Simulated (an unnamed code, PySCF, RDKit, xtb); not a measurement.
**CH4F2GaS+: from the formula to a structure**

Given the formula CH4F2GaS+ (charge +1) and nothing else, which arrangement of the atoms is the most stable in the gas at 298.15 K, and what are its properties?

Plan: many cheap relaxations first (GFN2-xTB), then density-functional screening, relaxation at PBE0-D3(BJ)/def2-SVP, vibrations and a final energy. The numbers are computed, not measured.

7 further runs of the same task are left out: 7 set aside as unsound or not needed.

## 1. Possible bonding patterns

A program enumerates the bonding patterns with one Lewis structure each (two rings at most, one unusual centre or charged pair), with their diastereomers. O–O, O–halogen and N–halogen bonds and N–N–N chains are not drawn. That gives 27 candidates.

c004 C[S](F)(F)[GaH+]; c033 F[SH](F)[CH+][GaH2]; c118 F[SH+][CH2][GaH][F]; c141 F[CH2][Ga]([F])[SH2+]; c292 F[CH2][GaH][SH+]F; c309 C[S@H](F)[Ga+][F]; c335 F[C](F)([SH2+])[GaH2]; c378 FC[S@+](F)[GaH2]; c393 [CH2+][S@H](F)[GaH][F]; c451 C[S@+](F)[GaH][F]; c489 C[SH+][Ga]([F])[F]; c498 [CH2+][S](F)(F)[GaH2]; c535 [CH2+][Ga-]([F])([F])[SH2+]; c541 F[S+](F)[CH2][GaH2]; c548 F[CH+][S@H](F)[GaH2]; c575 FC[SH+][GaH][F]; c638 [F][GaH][C@H](F)[SH2+]; c680 [CH3][GaH][S+](F)F; c717 F[CH](F)[GaH][SH2+]; c736 FC[S@H](F)[GaH+]; c748 [CH3][Ga+][SH](F)F; c752 F[SH](F)[CH2][GaH+]; c812 F[SH+][C@H](F)[GaH2]; c845 [F][Ga]([F])[CH2][SH2+]; c859 FC(F)[SH+][GaH2]; c882 [CH3][Ga]([F])[SH+]F; c978 [CH2+][GaH][SH](F)F.

Candidates are built by distance geometry, with a force field where one applies, in up to four conformers (letters a to d). 16 starts with atoms placed at random are added, to find patterns that the rules miss.

## 2. First filter: tight binding

All 90 starts are relaxed the same way. One of them, c309b (enumerated, embedded by distance geometry), in full:

File start.xyz:

```xyz
9
c309b
C      0.728635     1.276157    -1.412662
F     -2.008700     0.458374    -1.453300
F     -0.484758    -3.087449     0.796760
Ga    -0.010916    -2.116116    -0.647301
S     -0.394789    -0.049551    -1.663708
H      1.760855     0.912845    -1.538481
H      0.687370     1.699166    -0.374881
H      0.528640     2.083428    -2.152908
H     -0.208016    -0.517215    -2.984894
```

Started as:

```sh
xtb start.xyz --gfn 2 --opt --chrg 1
```

Output, cut to the lines that bear on the results:

```text
* xtb version 6.7.1
[...]
          :  # basis functions                  36          :
[...]
          :  # electrons                        30          :
[...]
          :  Hamiltonian                  GFN2-xTB          :
[...]
          :  net charge                          1          :
          :  unpaired electrons                  0          :
[...]
   *** convergence criteria satisfied after 13 iterations ***
[...]
   *** GEOMETRY OPTIMIZATION CONVERGED AFTER 41 ITERATIONS ***
[...]
   *** convergence criteria satisfied after 3 iterations ***
[...]
         ::                     SUMMARY                     ::
         :::::::::::::::::::::::::::::::::::::::::::::::::::::
         :: total energy             -17.759324174485 Eh    ::
         :: gradient norm              0.000431487742 Eh/a0 ::
         :: HOMO-LUMO gap              6.129846231196 eV    ::
         ::.................................................::
         :: SCC energy               -17.829702317732 Eh    ::
         :: -> isotropic ES            0.123292287936 Eh    ::
         :: -> anisotropic ES         -0.001647973859 Eh    ::
         :: -> anisotropic XC          0.002594488626 Eh    ::
         :: -> dispersion             -0.004714104609 Eh    ::
         :: repulsion energy           0.070378143248 Eh    ::
         :: add. restraining           0.000000000000 Eh    ::
         :: total charge               1.000000000000 e     ::
         :::::::::::::::::::::::::::::::::::::::::::::::::::::
[...]
        15        2.0000           -0.6107054             -16.6181 (HOMO)
        16                         -0.3854376             -10.4883 (LUMO)
[...]
          | TOTAL ENERGY              -17.759324174485 Eh   |
          | GRADIENT NORM               0.000431487742 Eh/α |
          | HOMO-LUMO GAP               6.129846231196 eV   |
           -------------------------------------------------
[...]
```

## 3. What the search left

89 of the 90 relaxations converged; 30 ended on a minimum already found. 59 distinct structures remain, the lowest 22 here:

| label | start | SMILES after | spin | energy (kcal/mol) | note |
| --- | --- | --- | --- | --- | --- |
| c309b | drawn | [CH3][SH][F].[F][Ga] ‡ | singlet | -13.8 | fell apart |
| c489c | drawn | C[SH+][Ga]([F])[F] | singlet | 0.0 |  |
| c489a | drawn | C[SH+][Ga]([F])[F] | singlet | 0.1 |  |
| c703 | random | [CH3][S][F].[FH][Ga] ‡ | singlet | 13.7 | fell apart |
| c159 | random | [CH2][SH].[FH].[F][Ga] ‡ | singlet | 14.6 | fell apart |
| c309c | drawn | [CH3][SH][F].[F][Ga] ‡ | singlet | 16.8 | loosely bound |
| c309a | drawn | [CH3][SH][F].[F][Ga] ‡ | singlet | 16.8 | loosely bound |
| c393c | drawn | [CH2][SH].[F][GaH][F] ‡ | singlet | 18.9 | fell apart |
| c575b | drawn | FC[SH+][GaH][F] | singlet | 19.9 |  |
| c575c | drawn | FC[SH+][GaH][F] | singlet | 21.2 |  |
| c845a | drawn | [F][Ga]([F])[CH2][SH2+] | singlet | 21.4 |  |
| c004a | drawn | C[S@+](F)[GaH][F] | singlet | 23.4 | bonds changed |
| c679 | random and drawn | F[CH2][Ga]([F])[SH2+] | singlet | 25.9 |  |
| c317 | random | F[CH2][Ga]([F])[SH2+] | singlet | 26.6 |  |
| c141a | drawn | F[CH2][Ga]([F])[SH2+] | singlet | 26.7 |  |
| c451c | drawn | C[S@+](F)[GaH][F] | singlet | 27.1 |  |
| c882a | drawn | [CH3][Ga]([F])[SH+]F | singlet | 27.7 |  |
| c882b | drawn | [CH3][Ga]([F])[SH+]F | singlet | 27.8 |  |
| c118b | drawn | F[SH+][CH2][GaH][F] | singlet | 45.5 |  |
| c978a | drawn | F[SH+][CH2][GaH][F] | singlet | 47.8 | bonds changed |
| c752a | drawn | F[SH+][CH2][GaH][F] | singlet | 50.7 | bonds changed |
| c559 | random | [CH][S].[FH].[F][Ga].[H][H] ‡ | singlet | 50.9 | fell apart |

‡ marks the bonded skeleton alone, with all bonds drawn single: no Lewis structure was assigned that passes a check against the bond lengths.

## 4. Second filter: single points

A choice of the minima (the low ones first, few conformers of a pattern, up to a cap) and the lowest that fell apart get a single point at r2SCAN-D4/def2-SVP on the tight-binding geometry, and one at HF/STO-3G for comparison. The lowest singlets are also tried as triplets at the same geometry (label ending in t). The first, c489c:

File input.yaml:

```yaml
crystal:
  periodic: [false, false, false]
  atoms:
    - {symbol: C, position_ang: [-0.116290, -1.321703, -0.297024]}
    - {symbol: F, position_ang: [-4.206484, -1.986416, -2.920826]}
    - {symbol: F, position_ang: [-3.190673, -0.693054, -0.213579]}
    - {symbol: Ga, position_ang: [-3.015763, -1.496773, -1.759127]}
    - {symbol: S, position_ang: [-0.617670, -1.782998, -1.982922]}
    - {symbol: H, position_ang: [-0.660852, -0.452012, 0.076168]}
    - {symbol: H, position_ang: [0.951706, -1.108659, -0.322810]}
    - {symbol: H, position_ang: [-0.292609, -2.177716, 0.355438]}
    - {symbol: H, position_ang: [-0.454897, -0.558735, -2.556979]}
basis:
  gaussian: {orbitals: def2-SVP}
total_charge: 1
hamiltonian: {xc: r2scan, dispersion: d4}
scf: {lower_state_search: off}
output: {orbitals: {seedname: orbitals}}
```

Started as:

```sh
dft run input.yaml --threads 2 --pin off --max-ram 4350MiB --events-out events.jsonl --progress --plain --runs-dir runs
```

Output, cut to the lines that bear on the results:

```text
Warning: RAYON_NUM_THREADS=2 ignored (pool sized by the plan → 2); use --threads N
Functional definition: r2SCAN
  name "r2SCAN"
[...]
1246 factors; their error is unknown
[...]
mean field -69724.93482498 eV, -2562.3440935598 hartree, gradient 4.0e-6 eV, S^2 0.000000; 0 other end points of the search recorded, 0 dependent functions left out
reference -69724.93483712 eV, -2562.3440940059 hartree; 37, 37 occupied and 75, 75 virtual orbitals, 1246 factors
Total energy: -69724.97623334 eV, -2562.3456152888 hartree
Checks for a lower state left out: stability, starts, cluster_reference, orbital_swaps, neighbouring_geometries, increment
```

Wall time 1.3 s (2 threads of Intel Xeon 6975P-C (Granite Rapids), shared host).

Relative energies in kcal/mol, each column from its lowest structure that stays in one piece:

| label | SMILES | spin | GFN2-xTB | HF/STO-3G | r2SCAN-D4/def2-SVP |
| --- | --- | --- | --- | --- | --- |
| c489c | C[SH+][Ga]([F])[F] | singlet | 0.0 | 1.5 | 0.0 |
| c489a | C[SH+][Ga]([F])[F] | singlet | 0.1 | 2.5 | 0.6 |
| c845a | [F][Ga]([F])[CH2][SH2+] | singlet | 21.4 | 36.5 | 17.5 |
| c575c | FC[SH+][GaH][F] | singlet | 21.2 | 1.1 | 23.0 |
| c575b | FC[SH+][GaH][F] | singlet | 19.9 | 0.0 | 23.1 |
| c309b | [CH3][SH][F].[F][Ga] ‡ | singlet | -13.8 | 130.9 | 41.2 |
| c004a | C[S@+](F)[GaH][F] | singlet | 23.4 | 36.1 | 46.4 |
| c309c | [CH3][SH][F].[F][Ga] ‡ | singlet | 16.8 | 102.4 | 60.4 |
| c309a | [CH3][SH][F].[F][Ga] ‡ | singlet | 16.8 | 102.9 | 60.6 |
| c489ct | C[SH+][Ga]([F])[F] | triplet | – | – | 112.5 |
| c845at | [F][Ga]([F])[CH2][SH2+] | triplet | – | – | 135.7 |

‡ marks the bonded skeleton alone, with all bonds drawn single: no Lewis structure was assigned that passes a check against the bond lengths.

## 5. Refinement at PBE0-D3(BJ)/def2-SVP

3 candidates are relaxed at PBE0-D3(BJ)/def2-SVP (chosen among the lowest in one piece). The first, c489c:

File input.yaml:

```yaml
basis:
  gaussian:
    orbitals: def2-SVP
crystal:
  periodic: [false, false, false]
  atoms:
    - symbol: C
      position_ang: [-0.116290, -1.321703, -0.297024]
    - symbol: F
      position_ang: [-4.206484, -1.986416, -2.920826]
    - symbol: F
      position_ang: [-3.190673, -0.693054, -0.213579]
    - symbol: Ga
      position_ang: [-3.015763, -1.496773, -1.759127]
    - symbol: S
      position_ang: [-0.617670, -1.782998, -1.982922]
    - symbol: H
      position_ang: [-0.660852, -0.452012, 0.076168]
    - symbol: H
      position_ang: [0.951706, -1.108659, -0.322810]
    - symbol: H
      position_ang: [-0.292609, -2.177716, 0.355438]
    - symbol: H
      position_ang: [-0.454897, -0.558735, -2.556979]
total_charge: 1
hamiltonian:
  xc: {name: PBE0}
  dispersion: d3bj
scf:
  lower_state_search: off
relax:
  f_tol: 0.003
```

Started as:

```sh
dft run input.yaml --threads 2 --pin off --max-ram 4350MiB --events-out events.jsonl --progress --plain --runs-dir runs
```

Output, cut to the lines that bear on the results:

```text
Warning: RAYON_NUM_THREADS=2 ignored (pool sized by the plan → 2); use --threads N
[...]
Functional definition: PBE0
  name "PBE0"
[...]
1170 factors; integrals over basis functions are off by at most 3.3e-4 eV
[...]
mean field -69711.61065396 eV, -2561.8544393062 hartree, gradient 9.2e-6 eV, S^2 0.000000; 0 other end points of the search recorded, 0 dependent functions left out
[...]
Atom 5 at    -0.407436    -0.131159    -0.178327 Å, force     0.000055    -0.000973    -0.000764 eV/Å
Atom 6 at     1.006137    -1.248757    -0.392790 Å, force     0.000592    -0.000037    -0.000121 eV/Å
Atom 7 at    -0.444941    -1.798573     0.519400 Å, force     0.000172    -0.000731    -0.000063 eV/Å
Atom 8 at    -0.507539    -0.942774    -2.748165 Å, force     0.000327    -0.000339     0.000238 eV/Å
Dipole moment:     1.230974     0.159388     0.054319 e Å
Checks for a lower state left out: stability, starts, cluster_reference, orbital_swaps, neighbouring_geometries, increment
```

Wall time 45 s (2 threads of Intel Xeon 6975P-C (Granite Rapids), shared host).

Energy change by step (eV): 0.0000, -0.0696, -0.0864, -0.0945, -0.0966, -0.1058, -0.1150, -0.1070, -0.1170, -0.1183, -0.1200, -0.1211, -0.1221, -0.1237, -0.1246, -0.1214, -0.1254, -0.1259, -0.1261, -0.1262, -0.1263, -0.1263, -0.1263, -0.1263.

After the run. Bond lengths: F2–Ga4 1.709 Å, F3–Ga4 1.714 Å, C1–S5 1.825 Å, Ga4–S5 2.331 Å, C1–H6 1.096 Å, C1–H7 1.098 Å, C1–H8 1.098 Å, S5–H9 1.360 Å. Some angles: F2–Ga4–F3 137.6°, F2–Ga4–S5 114.6°, F3–Ga4–S5 107.8°, C1–S5–Ga4 103.3°, C1–S5–H9 101.7°, Ga4–S5–H9 97.7°, S5–C1–H6 111.8°, S5–C1–H7 106.2°, S5–C1–H8 105.9°, H6–C1–H7 111.6°.

## 6. The relaxed candidates

| label | spin | r2SCAN-D4/def2-SVP (kcal/mol) | PBE0-D3(BJ)/def2-SVP, relaxed (kcal/mol) | time | note |
| --- | --- | --- | --- | --- | --- |
| c489c | singlet | 0.0 | 0.0 | 45 s |  |
| c489a | singlet | 0.6 | 0.0 | 41 s | same minimum as c489c |
| c845a | singlet | 17.5 | 15.4 | 52 s |  |

c489c: Bond lengths: F2–Ga4 1.709 Å, F3–Ga4 1.714 Å, C1–S5 1.825 Å, Ga4–S5 2.331 Å, C1–H6 1.096 Å, C1–H7 1.098 Å, C1–H8 1.098 Å, S5–H9 1.360 Å. Some angles: F2–Ga4–F3 137.6°, F2–Ga4–S5 114.6°, F3–Ga4–S5 107.8°, C1–S5–Ga4 103.3°, C1–S5–H9 101.7°, Ga4–S5–H9 97.7°, S5–C1–H6 111.8°, S5–C1–H7 106.2°, S5–C1–H8 105.9°, H6–C1–H7 111.6°.

c489a: Bond lengths: F2–Ga4 1.714 Å, F3–Ga4 1.709 Å, C1–S5 1.825 Å, Ga4–S5 2.332 Å, C1–H6 1.096 Å, C1–H7 1.098 Å, C1–H8 1.098 Å, S5–H9 1.360 Å. Some angles: F2–Ga4–F3 137.6°, F2–Ga4–S5 107.9°, F3–Ga4–S5 114.5°, C1–S5–Ga4 103.3°, C1–S5–H9 101.7°, Ga4–S5–H9 97.7°, S5–C1–H6 111.8°, S5–C1–H7 105.9°, S5–C1–H8 106.2°, H6–C1–H7 111.0°.

c845a: Bond lengths: C1–Ga4 1.980 Å, F2–Ga4 1.768 Å, F3–Ga4 1.711 Å, C1–S5 1.829 Å, C1–H6 1.101 Å, C1–H7 1.100 Å, S5–H8 1.385 Å, S5–H9 1.359 Å. Some angles: C1–Ga4–F2 102.7°, C1–Ga4–F3 133.7°, F2–Ga4–F3 123.6°, Ga4–C1–S5 108.9°, Ga4–C1–H6 112.1°, Ga4–C1–H7 113.5°, S5–C1–H6 105.9°, S5–C1–H7 108.6°, C1–S5–H8 96.5°, C1–S5–H9 100.4°.

## 7. Harmonic analysis of the finalists

The lowest few in one piece go on as finalists. Harmonic vibrations at PBE0-D3(BJ)/def2-SVP test each finalist and give the zero-point energy and the thermal terms. The first, c489c:

File input.yaml:

```yaml
crystal:
  periodic: [false, false, false]
  atoms:
    - {symbol: C, position_ang: [-0.085795, -1.170971, -0.307277]}
    - {symbol: F, position_ang: [-3.889980, -1.356234, -3.108996]}
    - {symbol: F, position_ang: [-3.440395, -1.489329, 0.047385]}
    - {symbol: Ga, position_ang: [-3.062480, -1.530836, -1.623835]}
    - {symbol: S, position_ang: [-0.771104, -1.909432, -1.829055]}
    - {symbol: H, position_ang: [-0.407436, -0.131159, -0.178327]}
    - {symbol: H, position_ang: [1.006137, -1.248757, -0.392790]}
    - {symbol: H, position_ang: [-0.444941, -1.798573, 0.519400]}
    - {symbol: H, position_ang: [-0.507539, -0.942774, -2.748165]}
basis:
  gaussian: {orbitals: def2-SVP}
total_charge: 1
magnetization: {spin_polarized: false, initial_magnetization: 0}
hamiltonian: {xc: pbe0, dispersion: d3bj}
scf: {lower_state_search: "off"}
phonons: {}
```

Started as:

```sh
dft run input.yaml --threads 2 --pin off --max-ram 4350MiB --events-out events.jsonl --progress --plain --runs-dir runs
```

Output, cut to the lines that bear on the results:

```text
Warning: RAYON_NUM_THREADS=2 ignored (pool sized by the plan → 2); use --threads N
Functional definition: PBE0
  name "PBE0"
[...]
1170 factors; integrals over basis functions are off by at most 3.5e-4 eV
[...]
mean field -69711.73668432 eV, -2561.8590708367 hartree, gradient 6.4e-6 eV, S^2 0.000000; 0 other end points of the search recorded, 0 dependent functions left out
[...]
Atom 7 at    -0.444941    -1.798573     0.519400 Å, force     0.000181    -0.000741    -0.000100 eV/Å
Atom 8 at    -0.507539    -0.942774    -2.748165 Å, force     0.000307    -0.000358     0.000207 eV/Å
Dipole moment:     1.230973     0.159388     0.054320 e Å
Vibrations: 35.28 79.08 122.24 153.50 169.12 192.12 324.34 602.45 682.39 713.75 794.67 829.56 990.26 1079.57 1343.05 1427.18 1438.24 2655.20 3090.40 3222.65 3239.36 cm⁻¹, zero-point energy 1.437251 eV
Checks for a lower state left out: stability, starts, cluster_reference, orbital_swaps, neighbouring_geometries, increment
```

Run time: 82 s. Hardware: 2 threads of Intel Xeon 6975P-C (Granite Rapids), shared host.

## 8. Thermal terms of the finalists

At 298.15 K and 1 atm, ideal gas, rigid rotor and harmonic oscillator:

| label | SMILES | spin | point group | lowest mode (cm⁻¹) | zero-point (kcal/mol) | G − E (kcal/mol) |
| --- | --- | --- | --- | --- | --- | --- |
| c489c | C[SH+][Ga]([F])[F] | singlet | C1 | 35 | 33.1 | 11.0 |
| c845a | [F][Ga]([F])[CH2][SH2+] | singlet | C1 | 60 | 32.0 | 10.9 |

Chiral structures get −RT ln 2 for their mirror image.

## 9. The final energy

Each finalist gets a single point at CCSD(T)/def2-SVP + MP2/def2-TZVPP - MP2/def2-SVP.

c489c, CCSD(T)/def2-SVP:

Edit input.yaml of step 7 so:

```diff
@@ -15,5 +15,2 @@
 total_charge: 1
-magnetization: {spin_polarized: false, initial_magnetization: 0}
-hamiltonian: {xc: pbe0, dispersion: d3bj}
-scf: {lower_state_search: "off"}
-phonons: {}
+correlation: {method: ccsd_t, frozen_orbitals: {Ga: 9, F: 1, C: 1, S: 5, H: 0}}
```

Started as:

```sh
dft run input.yaml --threads 2 --pin off --max-ram 4350MiB --events-out events.jsonl --progress --plain --runs-dir runs
```

Output, cut to the lines that bear on the results:

```text
Warning: RAYON_NUM_THREADS=2 ignored (pool sized by the plan → 2); use --threads N
Functional definition: HF
  name "HF"
[...]
1085 factors; integrals over basis functions are off by at most 1.3e-3 eV
[...]
mean field -69637.10071608 eV, -2559.1162495937 hartree, gradient 7.8e-7 eV, S^2 0.000000; 0 other end points of the search recorded, 0 dependent functions left out
17 core orbitals not correlated: weight in the atoms' cores, before any rotation towards them, 1.000 or more for the frozen orbitals, at most 0.000 for the correlated occupied ones
reference -69637.10071608 eV, -2559.1162495937 hartree; 20, 20 occupied and 75, 75 virtual orbitals, 1085 factors
second order -23.29103741 eV of doubles, -0.00000000 eV of singles
cycle   1  -23.10464003 eV  change    1.9e-1 eV  update   1.3e-1
[...]
cycle   9  -23.89988219 eV  change   -6.3e-6 eV  update   2.9e-5
perturbative correction -0.60270804 eV, -0.0221491120 hartree
Total energy: -69661.60330631 eV, -2560.0167031761 hartree
```

Run time: 9.3 s. Hardware: 2 threads of Intel Xeon 6975P-C (Granite Rapids), shared host.

## 10. c489c at MP2/def2-TZVPP

Edit input.yaml of step 9 so:

```diff
@@ -1 +1,4 @@
+basis:
+  gaussian:
+    orbitals: def2-TZVPP
 crystal:
@@ -12,5 +15,5 @@
     - {symbol: H, position_ang: [-0.507539, -0.942774, -2.748165]}
-basis:
-  gaussian: {orbitals: def2-SVP}
+correlation:
+  method: mp2
+  frozen_orbitals: {Ga: 9, F: 1, C: 1, S: 5, H: 0}
 total_charge: 1
-correlation: {method: ccsd_t, frozen_orbitals: {Ga: 9, F: 1, C: 1, S: 5, H: 0}}
```

Started as:

```sh
dft run input.yaml --threads 2 --pin off --max-ram 4350MiB --events-out events.jsonl --progress --plain --runs-dir runs
```

Output, cut to the lines that bear on the results:

```text
Warning: RAYON_NUM_THREADS=2 ignored (pool sized by the plan → 2); use --threads N
Functional definition: HF
  name "HF"
[...]
1470 factors; integrals over basis functions are off by at most 1.2e-3 eV
[...]
mean field -69655.98671286 eV, -2559.8102971742 hartree, gradient 2.4e-6 eV, S^2 0.000000; 0 other end points of the search recorded, 0 dependent functions left out
17 core orbitals not correlated: weight in the atoms' cores, before any rotation towards them, 1.000 or more for the frozen orbitals, at most 0.000 for the correlated occupied ones
reference -69655.98671286 eV, -2559.8102971742 hartree; 20, 20 occupied and 202, 202 virtual orbitals, 1470 factors
second order -28.96234175 eV of doubles, -0.00000000 eV of singles
Total energy: -69684.94905462 eV, -2560.8746436022 hartree
```

Wall time 4.8 s (2 threads of Intel Xeon 6975P-C (Granite Rapids), shared host).

## 11. c845a at CCSD(T)/def2-SVP

File input.yaml:

```yaml
crystal:
  periodic: [false, false, false]
  atoms:
    - {symbol: C, position_ang: [-2.314921, 1.096750, -1.169249]}
    - {symbol: F, position_ang: [-1.370649, -1.320114, -2.530667]}
    - {symbol: F, position_ang: [-1.144974, 1.133202, -4.356913]}
    - {symbol: Ga, position_ang: [-1.563775, 0.404929, -2.866025]}
    - {symbol: S, position_ang: [-2.454083, -0.283676, 0.021992]}
    - {symbol: H, position_ang: [-3.335941, 1.488982, -1.296954]}
    - {symbol: H, position_ang: [-1.708054, 1.894068, -0.714253]}
    - {symbol: H, position_ang: [-2.022226, -1.279147, -0.838684]}
    - {symbol: H, position_ang: [-1.257920, -0.179349, 0.658941]}
basis:
  gaussian:
    orbitals: def2-SVP
total_charge: 1
correlation:
  method: ccsd_t
  frozen_orbitals: {Ga: 9, F: 1, C: 1, S: 5, H: 0}
```

Started as:

```sh
dft run input.yaml --threads 2 --pin off --max-ram 4350MiB --events-out events.jsonl --progress --plain --runs-dir runs
```

Output, cut to the lines that bear on the results:

```text
Warning: RAYON_NUM_THREADS=2 ignored (pool sized by the plan → 2); use --threads N
Functional definition: HF
  name "HF"
[...]
1087 factors; integrals over basis functions are off by at most 1.1e-3 eV
[...]
mean field -69636.21814876 eV, -2559.0838158429 hartree, gradient 6.4e-7 eV, S^2 0.000000; 0 other end points of the search recorded, 0 dependent functions left out
17 core orbitals not correlated: weight in the atoms' cores, before any rotation towards them, 1.000 or more for the frozen orbitals, at most 0.000 for the correlated occupied ones
reference -69636.21814876 eV, -2559.0838158429 hartree; 20, 20 occupied and 75, 75 virtual orbitals, 1087 factors
second order -23.43854086 eV of doubles, -0.00000000 eV of singles
cycle   1  -23.24312456 eV  change    2.0e-1 eV  update   1.3e-1
[...]
cycle   9  -24.04342511 eV  change    2.5e-6 eV  update   2.9e-5
perturbative correction -0.61870160 eV, -0.0227368643 hartree
Total energy: -69660.88027547 eV, -2559.9901322828 hartree
```

Run time: 12 s. Hardware: 2 threads of Intel Xeon 6975P-C (Granite Rapids), shared host.

[end of part 1 of 2]
